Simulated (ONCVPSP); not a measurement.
# Iridium: generating and testing an ONCV potential

Aim: build the potential from the settings below, then test how well it stands in for the atom: other configurations, scattering, ghost states and the plane-wave cutoff that it needs.

Method: ONCVPSP 4.0.1, PBE, scalar-relativistic.

### 1 Settings

Typed settings, in words:

```json
{"element": "iridium (Ir, Z = 77)", "type": "optimised norm-conserving Vanderbilt (ONCV)", "frozen core": "[Xe] 4f14", "valence charge": "9", "reference configuration": "5d7 6s1.5 6p0.5", "partial waves": "6s: rc 2.25 bohr, ncon 5, nbas 8, qcut 2.4 1/bohr, 2 projectors, debl 2.1 Ha; 6p: rc 2.95 bohr, ncon 4, nbas 8, qcut 2.3 1/bohr, 2 projectors, debl 1.9 Ha; 5d: rc 1.60 bohr, ncon 3, nbas 6, qcut 5.3 1/bohr, 2 projectors, debl 2.1 Ha", "local potential": "polynomial inside 1.50 bohr (lpopt 5, dvloc0 4 Ha)", "core correction": "polynomial model core, fcfact 0.7"}
```

The nodes and maxima of the atom's own shells, from an earlier all-electron run, set the scale for the radii.

All-electron outer shells of the reference configuration (PBE, scalar-relativistic, ld1.x):

```json
{"shell": "4f", "level (eV)": "-63.18", "outermost node (bohr)": "–", "outermost maximum (bohr)": "0.39"}
{"shell": "5p", "level (eV)": "-55.71", "outermost node (bohr)": "0.54", "outermost maximum (bohr)": "1.01"}
{"shell": "5d", "level (eV)": "-8.09", "outermost node (bohr)": "0.59", "outermost maximum (bohr)": "1.29"}
{"shell": "6s", "level (eV)": "-7.03", "outermost node (bohr)": "1.17", "outermost maximum (bohr)": "2.38"}
{"shell": "6p", "level (eV)": "-1.71", "outermost node (bohr)": "1.39", "outermost maximum (bohr)": "3.38"}
```

### 2 Generating the potential

File Ir.dat:

```
# ATOM AND REFERENCE CONFIGURATION
# atsym  z   nc   nv     iexc    psfile
  Ir 77.00   12    3        4      upf
#
#   n    l    f
    1    0    2.00
    2    0    2.00
    2    1    6.00
    3    0    2.00
    3    1    6.00
    3    2   10.00
    4    0    2.00
    4    1    6.00
    4    2   10.00
    4    3   14.00
    5    0    2.00
    5    1    6.00
    5    2    7.00
    6    0    1.50
    6    1    0.50
#
# PSEUDOPOTENTIAL AND OPTIMIZATION
# lmax
    2
#
#   l,   rc,      ep,       ncon, nbas, qcut
    0    2.25    0.00    5    8    2.40
    1    2.95    0.00    4    8    2.30
    2    1.60    0.00    3    6    5.30
#
# LOCAL POTENTIAL
# lloc, lpopt,  rc(5),   dvloc0
    4    5    1.50    4.00
#
# VANDERBILT-KLEINMAN-BYLANDER PROJECTORs
# l, nproj, debl
    0    2    2.10
    1    2    1.90
    2    2    2.10
#
# MODEL CORE CHARGE
# icmod, fcfact, rcfact
    1    0.70    0.00
#
# LOG DERIVATIVE ANALYSIS
# epsh1, epsh2, depsh
   -2.00    5.00    0.02
#
# OUTPUT GRID
# rlmax, drl
    6.00    0.01
#
# TEST CONFIGURATIONS
# ncnf
    4
# nvcnf
#   n    l    f
    3
    5    2    7.00
    6    0    2.00
    6    1    0.00
#
    3
    5    2    7.00
    6    0    1.00
    6    1    0.00
#
    3
    5    2    7.00
    6    0    0.00
    6    1    0.00
#
    3
    5    2    6.00
    6    0    2.00
    6    1    0.00
#
```

Launch:

```sh
oncvpsp.x < Ir.dat > Ir.out
```

What the program wrote to Ir.out (without the consistency checks and plot data):

```text
ONCVPSP  (Optimized Norm-Conservinng Vanderbilt PSeudopotential)
scalar-relativistic version 4.0.1

#   n    l    f        energy (Ha)
    1    0    2.00    -2.7980850E+03
    2    0    2.00    -4.8950210E+02
    2    1    6.00    -4.2519787E+02
    3    0    2.00    -1.1451927E+02
    3    1    6.00    -9.5720024E+01
    3    2   10.00    -7.5046684E+01
    4    0    2.00    -2.4459856E+01
    4    1    6.00    -1.8295623E+01
    4    2   10.00    -1.0730053E+01
    4    3   14.00    -2.3219823E+00
    5    0    2.00    -3.6377047E+00
    5    1    6.00    -2.0471854E+00
    5    2    7.00    -2.9731419E-01
    6    0    1.50    -2.5826799E-01
    6    1    0.50    -6.2749852E-02

Reference configufation results
  iterations    29
  all-electron total energy (Ha)   -1.78274538D+04

Begin loop to  construct optimized pseudo wave functions
and semi-local pseudopoentials for all angular momenta

   Wellstate for l =  0  n =  8
     eigenvalue =   1.8417
     asymptotic potential =   2.3417
     half-point radius =  4.4863

Calculating optimized projector #   1

 for l=   0

    Fraction of norm inside rc  0.300405
    Optimizing pswf for qcut=   2.39 a_B^-1,  ecut=   2.86 Ha
    Residual kinetic energy error=  7.46D-03 Ha

    Energy error per electron        Cutoff
         Ha          eV             Ha
         0.01000     0.27211        2.62
         0.00100     0.02721        7.64
         0.00010     0.00272       25.10
         0.00001     0.00027       32.92

Calculating optimized projector #   2

 for l=   0

    Fraction of norm inside rc  0.124532
    Optimizing pswf for qcut=   2.39 a_B^-1,  ecut=   2.86 Ha
    Residual kinetic energy error=  1.89D-01 Ha

    Energy error per electron        Cutoff
         Ha          eV             Ha
         0.01000     0.27211       17.12
         0.00100     0.02721       39.24
         0.00010     0.00272       45.58
         0.00001     0.00027       49.91

   Wellstate for l =  1  n =  8
     eigenvalue =   1.8373
     asymptotic potential =   2.3373
     half-point radius =  4.9569

Calculating optimized projector #   1

 for l=   1

    Fraction of norm inside rc  0.207773
    Optimizing pswf for qcut=   2.29 a_B^-1,  ecut=   2.63 Ha
    Residual kinetic energy error=  8.06D-04 Ha

    Energy error per electron        Cutoff
         Ha          eV             Ha
         0.01000     0.27211        0.64
         0.00100     0.02721        2.40
         0.00010     0.00272       11.70
         0.00001     0.00027       22.05

Calculating optimized projector #   2

 for l=   1

    Fraction of norm inside rc  0.187833
    Optimizing pswf for qcut=   2.29 a_B^-1,  ecut=   2.63 Ha
    Residual kinetic energy error=  7.17D-02 Ha

    Energy error per electron        Cutoff
         Ha          eV             Ha
         0.01000     0.27211        5.18
         0.00100     0.02721       14.77
         0.00010     0.00272       26.92
         0.00001     0.00027       30.51

   Wellstate for l =  2  n =  7
     eigenvalue =   1.8027
     asymptotic potential =   2.3027
     half-point radius =  4.1482

Calculating optimized projector #   1

 for l=   2

    Fraction of norm inside rc  0.526005
    Optimizing pswf for qcut=   5.29 a_B^-1,  ecut=  14.01 Ha
    Residual kinetic energy error=  4.98D-03 Ha

    Energy error per electron        Cutoff
         Ha          eV             Ha
         0.01000     0.27211       12.81
         0.00100     0.02721       25.79
         0.00010     0.00272       51.48
         0.00001     0.00027       95.49

Calculating optimized projector #   2

 for l=   2

    Fraction of norm inside rc  0.080933
    Optimizing pswf for qcut=   5.29 a_B^-1,  ecut=  14.01 Ha
    Residual kinetic energy error=  4.94D-03 Ha

    Energy error per electron        Cutoff
         Ha          eV             Ha
         0.01000     0.27211       12.76
         0.00100     0.02721       16.76
         0.00010     0.00272       31.01
         0.00001     0.00027       70.38

Construct Vanderbilt / Kleinmman-Bylander projectors

B matrix Hermiticity error, ll=   0
   1   2   -1.3341E-04

  Orthonormal projector coefficients  9.3389E+00  1.5538E+00

B matrix Hermiticity error, ll=   1
   1   2   -6.8158E-05

  Orthonormal projector coefficients  3.5945E+00  5.8218E-01

B matrix Hermiticity error, ll=   2
   1   2   -2.2906E-04

  Orthonormal projector coefficients -1.6530E+00 -1.2172E+00

Model core correction analysis
  based on d2Exc/dn_idn_j

d2excae - all-electron derivatives

   -1.772916D-02   -8.990413D-03   -2.321027D-03
   -9.340646D-03   -1.454615D-02   -4.941963D-03
   -2.766777D-03   -5.743763D-03   -2.277176D-03

d2excps - pseudofunction derivatives with no core correction

   -2.864224D-02   -1.085167D-02   -2.794883D-03
   -1.122901D-02   -1.545623D-02   -5.199453D-03
   -3.275446D-03   -6.064561D-03   -2.346186D-03

rms 2nd derivative error    3.765499E-03

Polynomial model core charge

d2excps - pseudofunction derivatives with core correction

   -1.797621D-02   -9.622866D-03   -2.600401D-03
   -9.973065D-03   -1.455884D-02   -5.003570D-03
   -3.046070D-03   -5.805436D-03   -2.267135D-03

rms 2nd derivative error    3.374577E-04

Pseudoatom total energy  -20.317403

Diagnostic tests using Vanderbilt-Kleinman-Bylander pseudopotentials
  1 or more projectors used as specified by nproj input data

   l    rcore       rmatch      e in        delta e   norm test  slope test

   0   2.2592909   2.3278879  -0.2582680  -0.0000008   1.0000140   0.9999769
   0   2.2592909   2.3278879   1.8417320   0.0000020   1.0001250   1.0001250

   1   2.9572040   3.0469911  -0.0627499   0.0000001   1.0000090   1.0000044
   1   2.9572040   3.0469911   1.8372501   0.0000146   1.0002909   1.0002909

   2   1.6065241   1.6553017  -0.2973142  -0.0000626   1.0000866   0.9998856
   2   1.6065241   1.6553017   1.8026858   0.0000006   1.0003111   1.0003111

 Testing for bound ghosts
   n   l    E NL Schr. Eq   E Basis Diag.   E Cutoff

   1   0       -0.258269       -0.254495     51.00

   2   1       -0.062750       -0.054901     34.36

   3   2       -0.297377       -0.292560     71.16

 Testing for highly-localized positive-energy ghosts
       l    <radius>/rc     E Basis Diag.   E Cutoff

       0        0.676037        0.874141     51.00  WARNING - GHOST(+)

       1        0.355816        2.322399     34.36  WARNING - GHOST(+)

Test configuration 0

   n   l     f        eae           eps        diff
   1   0  2.0000-2798.08495672
   2   0  2.0000 -489.50209767
   2   1  6.0000 -425.19786983
   3   0  2.0000 -114.51927498
   3   1  6.0000  -95.72002401
   3   2 10.0000  -75.04668354
   4   0  2.0000  -24.45985635
   4   1  6.0000  -18.29562264
   4   2 10.0000  -10.73005260
   4   3 14.0000   -2.32198227
   5   0  2.0000   -3.63770472
   5   1  6.0000   -2.04718537
   5   2  7.0000   -0.29731419   -0.29737682   -6.26D-05
   6   0  1.5000   -0.25826799   -0.25826874   -7.56D-07
   6   1  0.5000   -0.06274985   -0.06274975    9.96D-08

    Total energies and differences
      AE_ref= -1.78274538D+04  AE_tst= -1.78274538D+04  dif=  0.00D+00
      PS_ref= -2.03174031D+01  PS_tst= -2.03174031D+01  dif= -4.26D-14
      PSP excitation error=  4.26D-14

Test configuration 1

   n   l     f        eae           eps        diff
   1   0  2.0000-2798.04809588
   2   0  2.0000 -489.46589911
   2   1  6.0000 -425.16167727
   3   0  2.0000 -114.48286607
   3   1  6.0000  -95.68361679
   3   2 10.0000  -75.01033426
   4   0  2.0000  -24.42333224
   4   1  6.0000  -18.25911217
   4   2 10.0000  -10.69358011
   4   3 14.0000   -2.28550074
   5   0  2.0000   -3.60091853
   5   1  6.0000   -2.01014307
   5   2  7.0000   -0.26266829   -0.26280112   -1.33D-04
   6   0  2.0000   -0.23267220   -0.23256051    1.12D-04

    Total energies and differences
      AE_ref= -1.78274538D+04  AE_tst= -1.78275495D+04  dif= -9.57D-02
      PS_ref= -2.03174031D+01  PS_tst= -2.04131330D+01  dif= -9.57D-02
      PSP excitation error=  8.86D-06

Test configuration 2

   n   l     f        eae           eps        diff
   1   0  2.0000-2798.35470907
   2   0  2.0000 -489.77016094
   2   1  6.0000 -425.46599407
   3   0  2.0000 -114.78754322
   3   1  6.0000  -95.98829847
   3   2 10.0000  -75.31483082
   4   0  2.0000  -24.72827796
   4   1  6.0000  -18.56402584
   4   2 10.0000  -10.99838306
   4   3 14.0000   -2.59031417
   5   0  2.0000   -3.90655020
   5   1  6.0000   -2.31690693
   5   2  7.0000   -0.56312981   -0.56243392    6.96D-04
   6   0  1.0000   -0.49856597   -0.49910535   -5.39D-04

    Total energies and differences
      AE_ref= -1.78274538D+04  AE_tst= -1.78271865D+04  dif=  2.67D-01
      PS_ref= -2.03174031D+01  PS_tst= -2.00497489D+01  dif=  2.68D-01
      PSP excitation error= -2.99D-04

Test configuration 3

   n   l     f        eae           eps        diff
   1   0  2.0000-2798.70196854
   2   0  2.0000 -490.11424978
   2   1  6.0000 -425.81016652
   3   0  2.0000 -115.13187023
   3   1  6.0000  -96.33263159
   3   2 10.0000  -75.65896240
   4   0  2.0000  -25.07279106
   4   1  6.0000  -18.90848291
   4   2 10.0000  -11.34267453
   4   3 14.0000   -2.93449682
   5   0  2.0000   -4.25079574
   5   1  6.0000   -2.66153524
   5   2  7.0000   -0.89701874   -0.89573869    1.28D-03

    Total energies and differences
      AE_ref= -1.78274538D+04  AE_tst= -1.78265445D+04  dif=  9.09D-01
      PS_ref= -2.03174031D+01  PS_tst= -1.94064695D+01  dif=  9.11D-01
      PSP excitation error= -1.61D-03

Test configuration 4

   n   l     f        eae           eps        diff
   1   0  2.0000-2798.47399276
   2   0  2.0000 -489.89460993
   2   1  6.0000 -425.59033501
   3   0  2.0000 -114.91014432
   3   1  6.0000  -96.11088885
   3   2 10.0000  -75.43797151
   4   0  2.0000  -24.84990498
   4   1  6.0000  -18.68569959
   4   2 10.0000  -11.12026206
   4   3 14.0000   -2.71174177
   5   0  2.0000   -4.02234575
   5   1  6.0000   -2.42480068
   5   2  6.0000   -0.64381358   -0.64768150   -3.87D-03
   6   0  2.0000   -0.53817849   -0.53735178    8.27D-04

    Total energies and differences
      AE_ref= -1.78274538D+04  AE_tst= -1.78271016D+04  dif=  3.52D-01
      PS_ref= -2.03174031D+01  PS_tst= -1.99634237D+01  dif=  3.54D-01
      PSP excitation error= -1.72D-03
```

Wall time 4.4 s (1 thread, shared host).

All-electron and pseudo partial waves u(r) = r·R(r), from the program's wave files:

| r (bohr) | 6p AE | 6p PS | 6s AE | 6s PS |
| --- | --- | --- | --- | --- |
| 0.148 | -0.0809 | 0.0021 | -0.1386 | 0.0121 |
| 0.295 | 0.0998 | 0.0081 | 0.1825 | 0.0254 |
| 0.443 | 0.0782 | 0.0174 | 0.0799 | 0.0430 |
| 0.590 | -0.0647 | 0.0296 | -0.1871 | 0.0678 |
| 0.738 | -0.1703 | 0.0450 | -0.3156 | 0.1023 |
| 0.885 | -0.2022 | 0.0643 | -0.2838 | 0.1453 |
| 1.033 | -0.1753 | 0.0882 | -0.1542 | 0.1959 |
| 1.180 | -0.1133 | 0.1160 | 0.0122 | 0.2529 |
| 1.328 | -0.0344 | 0.1467 | 0.1793 | 0.3184 |
| 1.475 | 0.0479 | 0.1787 | 0.3252 | 0.3914 |
| 1.623 | 0.1274 | 0.2120 | 0.4445 | 0.4686 |
| 1.770 | 0.1994 | 0.2466 | 0.5346 | 0.5407 |
| 1.918 | 0.2632 | 0.2837 | 0.5991 | 0.5999 |
| 2.065 | 0.3177 | 0.3225 | 0.6407 | 0.6407 |
| 2.213 | 0.3637 | 0.3620 | 0.6638 | 0.6638 |
| 2.360 | 0.4014 | 0.3987 | 0.6718 | 0.6717 |
| 2.508 | 0.4320 | 0.4305 | 0.6678 | 0.6678 |
| 2.655 | 0.4559 | 0.4554 | 0.6549 | 0.6548 |
| 2.802 | 0.4739 | 0.4739 | 0.6351 | 0.6351 |
| 2.950 | 0.4870 | 0.4870 | 0.6102 | 0.6102 |
| 3.098 | 0.4957 | 0.4957 | 0.5819 | 0.5819 |
| 3.245 | 0.5006 | 0.5006 | 0.5517 | 0.5517 |
| 3.393 | 0.5022 | 0.5022 | 0.5201 | 0.5201 |
| 3.540 | 0.5010 | 0.5010 | 0.4883 | 0.4883 |
| 3.688 | 0.4976 | 0.4976 | 0.4565 | 0.4565 |
| 3.835 | 0.4922 | 0.4922 | 0.4255 | 0.4255 |

Densities times 4π (e/bohr³); a dash where the program caps the true core:

| r (bohr) | pseudo valence | true core | model core |
| --- | --- | --- | --- |
| 0.148 | 0.02243 | – | 26.98 |
| 0.443 | 0.6721 | – | 25.28 |
| 0.738 | 2.58 | – | 19.1 |
| 1.033 | 3.825 | 12.81 | 10.35 |
| 1.328 | 2.936 | 3.789 | 3.742 |
| 1.623 | 1.713 | 1.026 | 1.026 |
| 1.918 | 0.9884 | 0.2659 | 0.2659 |
| 2.213 | 0.5762 | 0.06823 | 0.06823 |
| 2.508 | 0.3417 | 0.01756 | 0.01756 |
| 2.802 | 0.2062 | 0.004569 | 0.004569 |
| 3.098 | 0.126 | 0.00119 | 0.00119 |
| 3.393 | 0.07817 | 0.0003137 | 0.0003137 |
| 3.688 | 0.04925 | 8.342e-05 | 8.342e-05 |

### 3 The configuration tests of the same run

Excitation and ionisation energies from 5d7 6s1.5 6p0.5, with the error of the potential.

```csv
valence configuration,charge,ΔE all-electron (eV),error AE − PS (meV)
5d7 6s2 6p0,0,-2.605,+0.2
5d7 6s1 6p0,+1,7.275,-8.1
5d7 6s0 6p0,+2,24.744,-44
5d6 6s2 6p0,+1,9.585,-47
```

### 4 Scattering by logarithmic derivatives

Taken from the files of the generation run. The phase is arctan(r·R′/R) of the radial function R, unwrapped, with energies in Ha. A pole is an energy at which the radial function vanishes at the test radius. The pseudo phase is shifted by a multiple of π to meet the all-electron one at the reference energy. Levels narrower than the energy grid can be missing from the poles. n/a: a narrow level or a reset projector energy made the automatic matching unsafe. The last column is the largest difference on the grid between −0.5 and +0.5 Ha.

| channel | radius (bohr) | reference (Ha) | poles AE | poles PS | window around the reference with phases within 0.05 rad (Ha) | largest difference near zero (rad) |
| --- | --- | --- | --- | --- | --- | --- |
| s | 2.29 | -0.26 | 1.61 | 1.61 | n/a | n/a |
| p | 2.99 | -0.06 | 0.96, 4.48 | 0.95, 2.33, 4.69 | below 2.1 | 0.003 |
| d | 1.63 | -0.30 | 1.51 | 1.51 | the whole range | 0.000 |

Phases (rad) along the scan:

| E (Ha) | s AE | s PS | p AE | p PS |
| --- | --- | --- | --- | --- |
| -1.98 | 1.216 | 1.207 | 1.389 | 1.352 |
| -1.62 | 1.137 | 1.128 | 1.327 | 1.319 |
| -1.26 | 0.996 | 0.988 | 1.272 | 1.267 |
| -0.90 | 0.698 | 0.690 | 1.175 | 1.171 |
| -0.54 | -0.007 | -0.011 | 0.938 | 0.934 |
| -0.18 | -0.822 | -0.822 | -0.022 | -0.023 |
| 0.18 | -1.194 | -1.197 | -1.146 | -1.147 |
| 0.54 | -1.363 | -1.368 | -1.432 | -1.434 |
| 0.90 | -1.458 | -4.092 | -1.555 | -1.558 |
| 1.26 | -1.523 | -4.662 | -1.644 | -1.646 |
| 1.62 | -1.572 | -4.714 | -1.747 | -1.748 |
| 1.98 | -1.616 | -4.758 | -1.960 | -1.963 |
| 2.34 | -1.660 | -4.801 | -3.026 | -4.839 |
| 2.70 | -1.710 | -4.849 | -4.280 | -7.148 |
| 3.06 | -1.777 | -4.911 | -4.510 | -7.581 |
| 3.42 | -1.884 | -5.007 | -4.599 | -7.702 |
| 3.78 | -2.106 | -5.197 | -4.649 | -7.764 |
| 4.14 | -2.758 | -5.742 | -4.685 | -7.805 |
| 4.50 | -3.850 | -6.909 | -4.714 | -7.838 |
| 4.86 | -4.281 | -7.427 | -4.743 | -7.868 |

### 5 Plane-wave cutoff and ghosts

Read off the output, the cutoffs (Ha) at which the residual kinetic energy of the hardest occupied pseudo-wave falls to 1 and 0.1 mHa per electron: 26 Ha and 51 Ha.

The program's own ghost test: no bound ghost flagged; GHOST(+) flagged for s at 23.8 eV, p at 63.2 eV.

Cutoff (Ha) at which the first wave of each channel reaches a given error (Ha per electron):

| error | s | p | d |
| --- | --- | --- | --- |
| 1.0e-02 | 2.6 | 0.6 | 12.8 |
| 3.2e-03 | 3.9 | 1.0 | 14.9 |
| 1.0e-03 | 7.6 | 2.4 | 25.8 |
| 3.2e-04 | 14.9 | 4.6 | 44.7 |
| 1.0e-04 | 25.1 | 11.7 | 51.5 |
| 3.2e-05 | 30.0 | 19.7 | 70.1 |
| 1.0e-05 | 32.9 | 22.0 | 95.5 |

### 6 Summary of results

| quantity | value |
| --- | --- |
| cutoffs for 1 and 0.1 mHa per electron, occupied waves | 26 Ha and 51 Ha |
| bound ghosts | none found |
| GHOST(+) flags | s at 24 eV, p at 63 eV |
| largest test error (AE − PS) | -47 meV, for 5d6 6s2 6p0 |
| largest phase difference near zero energy, channels read | 0.003 rad |
| rms error of d²Exc/dn², without and with the model core | 3.77 and 0.34 mHa |

**Reading.** The worst unpolarised test, 5d6 6s2 6p0, is off by 47 meV on 9.6 eV; by total energies transferability rates as fair. The potential is of middling hardness: the looser tolerance needs 26 Ha. At the looser tolerance the 5d wave is the slowest; 6s needs 8 Ha. No bound ghost shows below the valence levels. Near zero energy the phases of the channels with partial waves that could be evaluated agree within 0.003 rad. The program also flags highly localised states, GHOST(+) (s, p). All of this concerns the isolated atom, not yet a solid.
